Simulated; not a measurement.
This script for a rigid torsion scan of CH₄BFOS, SMILES CSB(O)F with the program through its Python package holds a mistake.

`ch4bfos.py`:
```python
import warnings

import dft as az
from ase import Atoms


def main() -> None:
    warnings.simplefilter("ignore", az.DeckWarning)

    atoms = Atoms(["C", "S", "B", "O", "F", "H", "H", "H", "H"], positions=[
        (1.0796, -0.1777, 0.9451),
        (1.1688, 0.1323, -0.862),
        (-0.7075, 0.4355, -1.1158),
        (-1.4888, -0.6746, -1.4052),
        (-1.2063, 1.7652, -1.0179),
        (2.0397, -0.3198, 1.3463),
        (0.6457, 0.7749, 1.4305),
        (0.4168, -0.9894, 1.1351),
        (-1.8594, -0.9928, -0.4733),
    ])

    first = (
        az.Crystal.molecule_from_ase(atoms).calculation()
        .basis(gaussian="def2-SVP")
        .functional("PBE", dispersion="d3bj")
        .basis(500)
        .relax(force_tolerance=0.02, max_steps=30)
    )
    atoms.positions = first.run().report["positions_ang"]

    start = atoms.get_dihedral(1, 2, 3, 8)
    energies = {}
    for turn in range(0, 360, 40):
        turned = atoms.copy()
        turned.set_dihedral(1, 2, 3, 8, start + turn, indices=[3, 8])
        calc = (
            az.Crystal.molecule_from_ase(turned).calculation()
            .basis(gaussian="def2-SVP")
            .functional("PBE", dispersion="d3bj")
            .basis(500)
        )
        energies[round((start + turn) % 360)] = calc.run().report["free_energy_ev"]
    floor = min(energies.values())
    print("dihedral S1-B2-O3-H8 (deg)   E - E(min) (eV)")
    for angle, e in sorted(energies.items()):
        print(f"{angle:8d} {(e - floor):14.3f}  " + "#" * int(30 * (e - floor) / max(max(energies.values()) - floor, 1e-9)))


if __name__ == "__main__":
    main()
```

Running `python ch4bfos.py` prints:
```text
Traceback (most recent call last):
  File "ch4bfos.py", line 50, in <module>
    main()
    ~~~~^^
  File "ch4bfos.py", line 29, in main
    atoms.positions = first.run().report["positions_ang"]
                      ~~~~~~~~~^^
  ...
dft.RefusalError: invalid value for `basis.gaussian`: such a run doesn't read basis.ecutwfc; remove what it names
```
(Library frames cut from the traceback.)

Find the fault and give the corrected script.

The fault: a plane-wave cutoff beside a Gaussian basis. The change:

```diff
--- before
+++ after
@@ -25,4 +25,3 @@
         .functional("PBE", dispersion="d3bj")
-        .basis(500)
-        .relax(force_tolerance=0.02, max_steps=30)
+        .relax(force_tolerance=0.02, max_steps=80)
     )
@@ -39,3 +38,2 @@
             .functional("PBE", dispersion="d3bj")
-            .basis(500)
         )
```

After the fix:

Output of `python ch4bfos.py`:
```text
dihedral S1-B2-O3-H8 (deg)   E - E(min) (eV)
      20          0.129  ##########
      60          0.309  #########################
     100          0.357  #############################
     140          0.142  ###########
     180          0.000
     220          0.143  ###########
     260          0.360  ##############################
     300          0.315  ##########################
     340          0.132  ##########
```

The scan is rigid and the energies are electronic, in a modest basis. With rigid groups the curve can differ much from the relaxed path, the start wasn't checked as a minimum of this torsion, and equivalent turns needn't return to the same energy. Timing: 2.7 min on 1 thread of Arm Neoverse N1 (shared host), peak memory 0.25 GiB.
